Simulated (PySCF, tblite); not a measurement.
# C₇H₄N₂: geometry, infrared bands and NMR shifts

Aim: predict the infrared bands and NMR shifts of C₇H₄N₂ (`N#CC#Cc1cc[nH]c1`).

Computed with tblite 0.8.0 and PySCF 2.14.0, with density-fitted response routines of our own, on a single molecule in the gas phase. Atoms are numbered from 0 throughout.

### 1 The starting structure

13 atoms, charge 0, multiplicity 1; geometry from: force field or distance geometry start.

Bonds of the start (Å): N0–C1 1.18, C1–C2 1.52, C2–C3 1.21, C3–C4 1.42, C4–C5 1.42, C5–C6 1.37, C6–N7 1.38, N7–C8 1.37, C8–C4 1.37, C5–H9 1.08, C6–H10 1.08, N7–H11 1.02, C8–H12 1.09.

### 2 Optimising the geometry with GFN2-xTB

Job settings and geometry (Å):

```
{"job": {"kind": "relax", "xc": "GFN2-xTB", "basis": "xTB"}, "charge": 0, "multiplicity": 1}
N      5.219500    -0.860300     0.155200
C      4.061600    -0.665900     0.106500
C      2.557400    -0.425700     0.067500
C      1.363500    -0.220700     0.016000
C     -0.041000     0.000000    -0.015100
C     -0.896000    -0.113500    -1.148700
C     -2.164700     0.206200    -0.730200
N     -2.102500     0.508100     0.614800
C     -0.809300     0.379900     1.050500
H     -0.615200    -0.395500    -2.148700
H     -3.107400     0.238100    -1.264300
H     -2.902400     0.768700     1.185700
H     -0.567800     0.581000     2.093100
```

The run is started by

```sh
OMP_NUM_THREADS=1 python probes_run.py task.json out
```

One launch serves the whole session: the jobs run in the order shown.

Standard output:

```text
step      E/eV     max force
  0    -618.80977    4.151
  1    -619.01367    4.887
  2    -619.21270    2.793
  3    -619.21633    4.119
  4    -619.31458    0.618
  5    -619.33813    0.609
  6    -619.36575    0.599
  7    -619.37935    0.331
  8    -619.38754    0.259
  9    -619.39172    0.154
 10    -619.39334    0.127
 11    -619.39449    0.088
 12    -619.39513    0.089
 13    -619.39556    0.083
 14    -619.39590    0.047
 15    -619.39611    0.030
 16    -619.39616    0.013
 17    -619.39618    0.011
 18    -619.39619    0.011
 19    -619.39622    0.020
 20    -619.39627    0.027
 21    -619.39632    0.022
 22    -619.39635    0.014
 23    -619.39637    0.015
 24    -619.39639    0.017
 25    -619.39642    0.022
 26    -619.39646    0.019
 27    -619.39649    0.016
 28    -619.39651    0.015
 29    -619.39653    0.017
 30    -619.39656    0.017
 31    -619.39658    0.015
 32    -619.39661    0.016
 33    -619.39664    0.020
 34    -619.39668    0.026
 35    -619.39673    0.026
 36    -619.39678    0.017
 37    -619.39682    0.013
 38    -619.39685    0.016
 39    -619.39687    0.013
 40    -619.39688    0.006
```

Along the way: (not every step is listed)

```
step  energy from step 0 (eV)  largest force (eV/Å)
   0                   0.0000                4.1510
   1                  -0.2039                4.8874
   2                  -0.4029                2.7927
   3                  -0.4066                4.1189
   4                  -0.5048                0.6178
   5                  -0.5284                0.6090
   6                  -0.5560                0.5985
   7                  -0.5696                0.3309
   8                  -0.5778                0.2588
  10                  -0.5836                0.1270
  12                  -0.5854                0.0885
  14                  -0.5861                0.0468
  16                  -0.5864                0.0132
  18                  -0.5864                0.0107
  20                  -0.5865                0.0271
  22                  -0.5866                0.0143
  24                  -0.5866                0.0173
  26                  -0.5867                0.0185
  28                  -0.5867                0.0153
  30                  -0.5868                0.0168
  32                  -0.5868                0.0157
  34                  -0.5869                0.0256
  35                  -0.5870                0.0258
  36                  -0.5870                0.0172
  37                  -0.5871                0.0130
  38                  -0.5871                0.0158
  39                  -0.5871                0.0126
  40                  -0.5871                0.0057
```

Distances of close pairs at the start and the end, largest changes first:

```csv
bond,before (Å),after (Å),change (Å)
C1–C2,1.524,1.356,-0.167
C3–C4,1.422,1.395,-0.027
N0–C1,1.175,1.151,-0.024
N7–C8,1.371,1.352,-0.019
C6–N7,1.380,1.362,-0.018
C8–H12,1.089,1.072,-0.017
C4–C8,1.368,1.382,+0.015
C6–H10,1.084,1.072,-0.012
```

The end geometry stands in the next job.

### 3 Harmonic vibrations with GFN2-xTB

Job settings and geometry (Å):

```
{"job": {"kind": "ir", "xc": "GFN2-xTB", "basis": "xTB"}, "charge": 0, "multiplicity": 1}
N      5.036221    -0.838326     0.099386
C      3.900597    -0.649436     0.078596
C      2.563035    -0.425791     0.056358
C      1.366505    -0.222283     0.048873
C     -0.009080     0.005003     0.011221
C     -0.851842    -0.115199    -1.128677
C     -2.114974     0.195412    -0.720482
N     -2.079870     0.497049     0.606838
C     -0.814024     0.387525     1.067520
H     -0.538243    -0.397985    -2.113114
H     -3.030977     0.223993    -1.275996
H     -2.876921     0.761195     1.162088
H     -0.554814     0.579329     2.089660
```

Standard output:

```text
mode    cm-1     km/mol
  1      72.0      0.84
  2      78.7      0.47
  3     183.7      5.94
  4     187.7      6.77
  5     396.6      1.27
  6     431.6      1.78
  7     448.9      3.07
  8     476.8     11.23
  9     495.4      6.89
 10     545.2     21.11
 11     615.8     16.35
 12     625.5     43.38
 13     751.7      4.56
 14     782.3     14.22
 15     823.5      6.99
 16     846.3      0.40
 17     869.3      0.45
 18    1035.8     20.74
 19    1088.2      3.93
 20    1109.3      9.07
 21    1138.4      1.28
 22    1189.9     10.75
 23    1336.3     35.48
 24    1366.6      2.01
 25    1424.4     31.47
 26    1492.1     54.00
 27    1557.3     87.00
 28    2279.1     72.39
 29    2342.9    616.03
 30    3167.7     11.13
 31    3170.6      9.29
 32    3185.3     19.74
 33    3475.5     22.05
```

The strongest bands and the atoms that carry them (share of the mass-weighted mode):

| cm⁻¹ | km/mol | atoms |
| --- | --- | --- |
| 626 | 43.4 | H11 64 %, C4 19 %, C8 11 % |
| 1336 | 35.5 | C8 20 %, N7 18 %, C6 12 %, C4 12 % |
| 1424 | 31.5 | N7 53 %, C8 20 %, C6 14 % |
| 1492 | 54.0 | C6 42 %, C5 23 %, C4 15 % |
| 1557 | 87.0 | C4 43 %, C8 20 %, C5 17 % |
| 2279 | 72.4 | C3 44 %, C2 35 %, N0 10 % |
| 2343 | 616.0 | C1 52 %, N0 28 %, C2 14 % |
| 3476 | 22.1 | H11 93 % |

### 4 Nuclear shieldings: PBE0/pcSseg-1

Same as in step 3 but for these lines:

```diff
@@ -1,2 +1,2 @@
-{"job": {"kind": "ir", "xc": "GFN2-xTB", "basis": "xTB"}, "charge": 0, "multiplicity": 1}
+{"job": {"kind": "nmr", "xc": "PBE0", "basis": "pcSseg-1"}, "charge": 0, "multiplicity": 1}
 N      5.036221    -0.838326     0.099386
```

With the program's defaults for keys left out, this is: GIAO PBE0/pcSseg-1 NMR shielding, non-relativistic, gas phase.

Standard output:

```text
coarse grid: 12208 points
cycle   1  E = -377.9692980412  dE =  1.922e+00  |g| = 4.699e-01  |ddm| = 3.992e+00
cycle   2  E = -377.8550503373  dE =  1.142e-01  |g| = 8.590e-01  |ddm| = 1.513e+00
cycle   3  E = -378.0228400264  dE = -1.678e-01  |g| = 1.658e-01  |ddm| = 9.417e-01
cycle   4  E = -378.0283368161  dE = -5.497e-03  |g| = 7.457e-02  |ddm| = 2.055e-01
cycle   5  E = -378.0295646237  dE = -1.228e-03  |g| = 2.726e-02  |ddm| = 8.412e-02
cycle   6  E = -378.0297211286  dE = -1.565e-04  |g| = 8.442e-03  |ddm| = 2.593e-02
cycle   7  E = -378.0297344093  dE = -1.328e-05  |g| = 3.676e-03  |ddm| = 8.620e-03
cycle   8  E = -378.0297379865  dE = -3.577e-06  |g| = 8.035e-04  |ddm| = 3.679e-03
final grid: 121928 points
cycle   9  E = -378.0808639570  dE = -2.938e-05  |g| = 7.022e-03  |ddm| = 9.998e-02
cycle  10  E = -378.0808532381  dE =  1.072e-05  |g| = 9.777e-03  |ddm| = 1.581e-02
cycle  11  E = -378.0808744723  dE = -2.123e-05  |g| = 2.505e-03  |ddm| = 9.355e-03
cycle  12  E = -378.0808759683  dE = -1.496e-06  |g| = 5.500e-04  |ddm| = 2.175e-03
cycle  13  E = -378.0808760286  dE = -6.026e-08  |g| = 1.740e-04  |ddm| = 5.933e-04
cycle  14  E = -378.0808760347  dE = -6.141e-09  |g| = 5.525e-05  |ddm| = 1.839e-04
cycle  15  E = -378.0808760354  dE = -6.719e-10  |g| = 1.957e-05  |ddm| = 6.451e-05
converged SCF energy = -378.0808760354

GIAO shielding tensors (ppm)
atom      isotropic    diamagn.    paramagn.     s11        s22        s33       span
  0 N      -45.726     342.373    -388.099   -222.176   -198.634    283.632    505.808
  1 C       74.623     265.957    -191.334    -33.144    -33.093    290.105    323.250
  2 C      112.700     244.663    -131.963     45.814     75.495    216.790    170.976
  3 C      104.905     244.766    -139.862      4.080      4.677    305.957    301.877
  4 C       80.626     257.876    -177.250     20.050     65.561    156.268    136.218
  5 C       64.688     247.382    -182.694    -14.993     51.215    157.842    172.835
  6 C       65.161     252.523    -187.362     -8.197     62.575    141.103    149.300
  7 N       92.803     328.501    -235.698      4.329     91.140    182.938    178.609
  8 C       54.867     249.442    -194.575    -25.899     50.838    139.661    165.560
  9 H       24.849      30.638      -5.789     22.315     25.147     27.083      4.768
 10 H       25.018      28.990      -3.971     21.679     25.482     27.893      6.214
 11 H       23.823      29.481      -5.658     17.867     23.316     30.287     12.420
 12 H       24.477      30.947      -6.470     21.335     25.064     27.033      5.698
```

Run time: 16 s. Hardware: 1 thread of Arm Neoverse V2, shared host; peak memory 0.76 GiB.

The references, computed at this level on geometries of the same kind, shield at (ppm): 1H TMS 31.72, 13C TMS 186.9, 15N NH3 267.7. Their shielding less the atom's gives the shift. The references are single molecules in the gas phase, so shifts against H2O, NH3, PH3, H3PO4 or CFCl3 are not on the usual liquid scales and can be off by tens of ppm.

```
atoms                                         environment  σ (ppm)  δ (ppm)  δ scaled to CDCl3
   C8                 aromatic CH next to a ring nitrogen     54.9    132.1              127.0
   C5                                         aromatic CH     64.7    122.2              117.4
   C6                 aromatic CH next to a ring nitrogen     65.2    121.8              116.9
   C1                                      nitrile carbon     74.6    112.3              107.7
   C4                         substituted aromatic carbon     80.6    106.3              101.8
   C3                                       alkyne carbon    104.9     82.0               78.1
   C2                                       alkyne carbon    112.7     74.2               70.5
  H11            hydrogen on a pyrrole-type ring nitrogen    23.82     7.89                  –
  H12  hydrogen on an aromatic CH next to a ring nitrogen    24.48     7.24               6.93
   H9                          hydrogen on an aromatic CH    24.85     6.87               6.58
  H10  hydrogen on an aromatic CH next to a ring nitrogen    25.02     6.70               6.42
   N0                                    nitrile nitrogen    -45.7    313.5                  –
   N7                          pyrrole-type ring nitrogen     92.8    174.9                  –
```

The scaled column applies a straight-line fit of computed shieldings to shifts measured in CDCl3 (root-mean-square error 0.16 ppm for H, 1.9 ppm for C).

Charges from the same density, by scheme (e):

```csv
atoms,Mulliken,IAO,Hirshfeld,ESP fit
N0,-0.24,-0.23,-0.20,-0.47
C1,-0.08,0.14,0.07,0.52
C2,-0.07,-0.11,-0.05,-0.28
C3,0.42,0.05,0.01,0.00
C4,-0.37,-0.09,-0.04,0.18
C5,-0.13,-0.20,-0.08,-0.28
C6,0.16,-0.10,-0.02,-0.23
N7,-0.39,-0.20,-0.05,-0.11
C8,0.21,-0.08,0.00,-0.28
```

Mayer bond orders: N0–C1 2.88, C1–C2 1.17, C2–C3 1.90, C3–C4 0.99, C4–C5 1.33, C5–C6 1.56, C6–N7 1.13, N7–C8 1.21, C8–C4 1.44.

Ring of atoms C4, C5, C6, N7, C8: NICS(0) -14.4, NICS(1) -11.0, NICS(1)zz -28.5 ppm (means of both faces).

### 5 Results

| quantity | value |
| --- | --- |
| strongest single infrared mode (GFN2-xTB) | 2343 cm⁻¹, 616 km/mol |
| zero-point energy (GFN2-xTB) | 55.7 kcal/mol |
| 13C shifts against TMS (PBE0/pcSseg-1) | 132.1, 122.2, 121.8, 112.3, 106.3, 82.0, 74.2 ppm |
| 1H shifts against TMS (PBE0/pcSseg-1) | 7.89, 7.24, 6.87, 6.70 ppm |
| 15N shifts against NH3 (PBE0/pcSseg-1) | 313.5, 174.9 ppm |

The optimisation took 40 steps and gained 0.587 eV; among the close pairs (by a distance rule), C1–C2 changed most, from 1.524 to 1.356 Å. No mode is imaginary among the 33: a minimum at this level. The strongest single mode, at 2343 cm⁻¹, moves mainly C1 and N0. GFN2-xTB is a fitted tight-binding method: band positions and strengths are rough. Its intensities can rank the bands wrongly. At PBE0/pcSseg-1: The widest tensor belongs to N0: span 506 ppm, with a paramagnetic part of -388 ppm. NICS(1)zz of -28 ppm above the planar ring from C4 marks a diatropic (aromatic) ring current.
